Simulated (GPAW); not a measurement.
# IrRu (P4/mmm) in GPAW: further runs, part 3 of 3

GPAW 26.7.0. The steps go on from the part before.

## 6. Optical spectrum, RPBE

Input file run.py:

```python
from ase.dft.bandgap import bandgap
from ase.io import read, write
from gpaw import GPAW, PW
from gpaw.response.df import DielectricFunction

atoms = read('POSCAR')

calc = GPAW(mode=PW(400),
            xc='RPBE',
            kpts={'size': (8, 8, 6), 'gamma': True},
            occupations={'name': 'fermi-dirac', 'width': 0.05},
            nbands=29,
            convergence={'density': 1e-06},
            maxiter=150,
            txt='gpaw.txt')
atoms.calc = calc
energy = atoms.get_potential_energy()
calc.write('gs.gpw')
write('result.traj', atoms)
print(f'Energy: {energy:.6f} eV')
print('Fermi level:', round(calc.get_fermi_level(), 4), 'eV')
print(f'Gap: {bandgap(calc)[0]:.4f} eV, direct: {bandgap(calc, direct=True)[0]:.4f} eV')

dense = calc.fixed_density(kpts={'size': (19, 19, 13), 'gamma': True},
                           nbands=42, convergence={'bands': 36, 'eigenstates': 1e-7},
                           update_fermi_level=True, txt='dense.txt')
dense.write('dense.gpw', mode='all')

df = DielectricFunction('dense.gpw', frequencies={'type': 'nonlinear', 'domega0': 0.05, 'omega2': 10},
                        eta=0.1, ecut=50, nbands=36, rate='eta', txt='df.txt')
for direction in ['x', 'z']:
    df.get_dielectric_function(xc='RPA', direction=direction, filename=f'df_{direction}.csv')
```

Input file POSCAR:

```
IrRu
1.0
    2.7576862800      0.0000000000      0.0000000000
    0.0000000000      2.7576862800      0.0000000000
    0.0000000000      0.0000000000      3.8997364100
Ru Ir
1 1
Direct
    0.0000000000      0.0000000000      0.0000000000
    0.5000000000      0.5000000000      0.5000000000
```

Potentials or basis: the program's PAW data sets (release 1.2.1) made for this functional, pw.

Launch:

```bash
> OMP_NUM_THREADS=1 python run.py
```

gpaw.txt:

```text
__  _  _
 | _ |_)|_||  |
 |__||  | ||/\| - 26.7.0

Input parameters:
  mode=PW(ecut=400.0),
  convergence={'density': 1e-06},
  kpts=MonkhorstPack(size=(8, 8, 6), gamma=True),
  maxiter=150,
  nbands=29,
  occupations=Occupations(name='fermi-dirac', width=0.05),
  xc=XC(name='RPBE')

Diagonalizing LCAO Hamiltonian
Converting LCAO to pw mode
   .------.
  /|      |
 * |      |
 | | Ir   |
 | |      |
 | .------.
 |/      /
 Ru-----*

Atoms  # Å, Bohr magnetons
|   | symbol |        x |        y |        z |    initial magnetic moments |
|---|--------|----------|----------|----------|-----------------------------|
| 0 |     Ru | 0.000000 | 0.000000 | 0.000000 | ( 0.0000,  0.0000,  0.0000) |
| 1 |     Ir | 1.378843 | 1.378843 | 1.949868 | ( 0.0000,  0.0000,  0.0000) |

Unit cell  # Å
| periodic |        x |        y |        z |  lengths |    angles |
|----------|----------|----------|----------|----------|-----------|
|      yes | 2.757686 | 0.000000 | 0.000000 | 2.757686 | 90.000000 |
|      yes | 0.000000 | 2.757686 | 0.000000 | 2.757686 | 90.000000 |
|      yes | 0.000000 | 0.000000 | 3.899736 | 3.899736 | 90.000000 |

Number of symmetries: 16
Symmetry operations  # r_c * U_cc + t_c -> r_c
|    | kind |            matrix            |
|----|------|------------------------------|
|  0 |  E   |  1, 0, 0,  0, 1, 0,  0, 0, 1 |
|  1 |  σ   |  1, 0, 0,  0, 1, 0,  0, 0,-1 |
|  2 |  σ   |  1, 0, 0,  0,-1, 0,  0, 0, 1 |
|  3 |  C2  |  1, 0, 0,  0,-1, 0,  0, 0,-1 |
|  4 |  σ   |  0, 1, 0,  1, 0, 0,  0, 0, 1 |
|  5 |  C2  |  0, 1, 0,  1, 0, 0,  0, 0,-1 |
[... 124 lines left out ...]
  History deletion threshold: 6.0
  Fourier metric: weight=20.0, sigma=0.015

occupation numbers:
  Fermi-Dirac:
    width: 0.0500  # eV

poisson solver:
  ecut: 3200.0  # eV

xc functional:
  name: RPBE with 2 nearest neighbor stencil

convergence criteria:
- Maximum integral of absolute [dens]ity change: 1e-06 electrons / valence electron
- Maximum [total energy] change in last 3 cyles: 0.0005 eV / valence electron
- Maximum integral of absolute [eigenst]ate change: 4e-08 eV^2 / valence electron
maximum number of iterations: 150

SCF iterations
|iter     | |      energy | eigst |  dens |
|---------|-|-------------|-------|-------|
|iter:   1| |  -18.960971 | -0.06 |       |
|iter:   2| |  -18.258977 | -2.57 | -1.08 |
|iter:   3| |  -17.589827 | -2.48 | -1.22 |
|iter:   4| |  -17.477195 | -2.67 | -1.51 |
|iter:   5| |  -17.471411 | -3.65 | -1.90 |
|iter:   6| |  -17.479795c| -3.23 | -2.27 |
|iter:   7| |  -17.478771c| -4.91 | -2.61 |
|iter:   8| |  -17.478782c| -6.14 | -3.61 |
|iter:   9| |  -17.478783c| -6.97 | -3.90 |
|iter:  10| |  -17.478784c| -8.06c| -4.53 |
|iter:  11| |  -17.478784c| -8.25c| -5.24 |
|iter:  12| |  -17.478784c| -8.94c| -5.91 |
|iter:  13| |  -17.478784c| -9.62c| -6.82c|

Converged in 13 steps
Energy contributions relative to reference atoms: (reference = -607751.938091)

Energy contributions:
  Kinetic:          -9.039772
  Coulomb:           3.616358
  Zero:             -0.369972
  External:          0.000000
  Xc:              -11.676047
  Entropy:          -0.018701
  Spinorbit:         0.000000
  ----------------------------
  Free energy:     -17.488134
  Extrapolated:    -17.478784

dipole moment: (-9.624394, -9.624394, -13.610178)  # |e|*Ang

Fermi level: 12.924
Eigenvalues  # (at kpt = [0.000, 0.000, 0.000])
| band index |      eig [eV] | occ [0-2] |
|------------|---------------|-----------|
|          0 |       -60.072 |     2.000 |
|        ... |               |           |
|          7 |         3.838 |     2.000 |
|          8 |         6.506 |     2.000 |
|          9 |         6.842 |     2.000 |
|         10 |         9.993 |     2.000 |
|         11 |         9.993 |     2.000 |
|         12 |        10.068 |     2.000 |
[... 8 lines left out ...]
|         21 |        25.142 |     0.000 |
|         22 |        27.673 |     0.000 |
|        ... |               |           |
|         28 |        37.922 |     0.000 |

No gap
No difference between direct/indirect transitions
# Writing to gs.gpw (mode='')
```

df.txt:

```text
NonLinearFrequencyDescriptor(from 0.000 to 111.651 eV, 398 points)
NonLinearFrequencyDescriptor(from 0.000 to 111.651 eV, 398 points)

Calculating chi0 body with:
    Ground state adapter containing:
    Number of spins: 1
    Number of kpoints: 4693
    Number of irreducible kpoints: 385
    Number of completely occupied states: 11
    Number of partially occupied states: 19

    Linear response parametrization:
[... 44 lines left out ...]
    Number of spins: 1
    Number of kpoints: 4693
    Number of irreducible kpoints: 385
    Number of completely occupied states: 11
    Number of partially occupied states: 19

Symmetries of q_c:
    Direct symmetries (Uq -> q): 16
    Indirect symmetries (TUq -> q): 0
In total 16 allowed symmetries.

Integral kind: intraband
Plasma frequency:
[[7.79-0.j 0.  +0.j 0.  +0.j]
 [0.  +0.j 7.79-0.j 0.  +0.j]
 [0.  +0.j 0.  +0.j 7.75+0.j]]

Finished calculating chi0
```

Wall time 3.4 min (1 thread of Arm Neoverse V2, shared host); peak memory 0.51 GiB.

What came out:

| Quantity | Value |
| --- | --- |
| Free energy | -17.4881 eV |
| Band gap on the k mesh | none (metal or under the smearing width) |

Dielectric function (mean over the directions given):
| energy (eV) | real part | imaginary part |
| --- | --- | --- |
| 0.67 | -89.97 | 86.40 |
| 1.26 | -18.10 | 48.31 |
| 1.89 | -14.02 | 35.36 |
| 2.54 | -12.71 | 23.85 |
| 3.17 | -10.53 | 17.78 |
| 3.76 | -13.09 | 12.43 |
| 4.44 | -8.92 | 6.19 |
| 5.01 | -5.94 | 4.48 |
| 5.68 | -4.06 | 4.02 |
| 6.31 | -2.75 | 3.25 |
| 6.87 | -1.53 | 2.97 |
| 7.55 | -1.76 | 3.07 |
| 8.16 | -0.98 | 2.64 |
| 8.80 | -0.52 | 2.78 |
| 9.47 | -0.23 | 3.03 |
| 10.16 | -0.59 | 3.36 |
| 10.78 | -0.90 | 2.85 |
| 11.41 | -0.74 | 2.24 |
| 12.08 | -0.37 | 2.00 |
| 12.65 | -0.42 | 1.73 |
| 13.36 | -0.07 | 1.58 |
| 13.97 | 0.02 | 1.70 |
| 14.61 | 0.13 | 1.59 |
| 15.26 | 0.25 | 1.55 |
| 15.94 | 0.33 | 1.45 |
| 16.64 | 0.63 | 1.48 |
| 17.36 | 0.96 | 1.94 |
| 18.12 | 0.27 | 2.41 |
| 18.90 | 0.03 | 2.32 |
| 19.87 | -0.91 | 1.59 |

Caveat: the intraband term hangs on this k mesh; the long-wavelength limit can be off by several per cent where d states take part; independent-particle spectra lack excitons. The run has no spin-orbit coupling, so splittings on Ir are missing.

## 7. Overview

```tsv
level	potentials or basis	gap on the mesh (eV)
LDA	the program's PAW data sets (release 1.2.1) made for this functional, pw	none
AM05	PAW data sets generated in the run's folder for this functional, pw	none
PBE	GPAW PAW data sets (gpaw-data 1.2.1), pw	none
PBEsol	PAW data sets generated in the run's folder for this functional, pw	none
RPBE	the program's PAW data sets (release 1.2.1) made for this functional, pw	none
```

Alike in all rows: task optical spectrum; no spin polarisation; cell as given; k mesh 8 × 8 × 6; cutoff (eV) 400; smearing fermi-dirac 0.05 eV.

Caveats: the intraband term hangs on this k mesh; the long-wavelength limit can be off by several per cent where d states take part; independent-particle spectra lack excitons.

Total energies depend on the potentials used, so only differences within one code and one set of settings carry meaning.
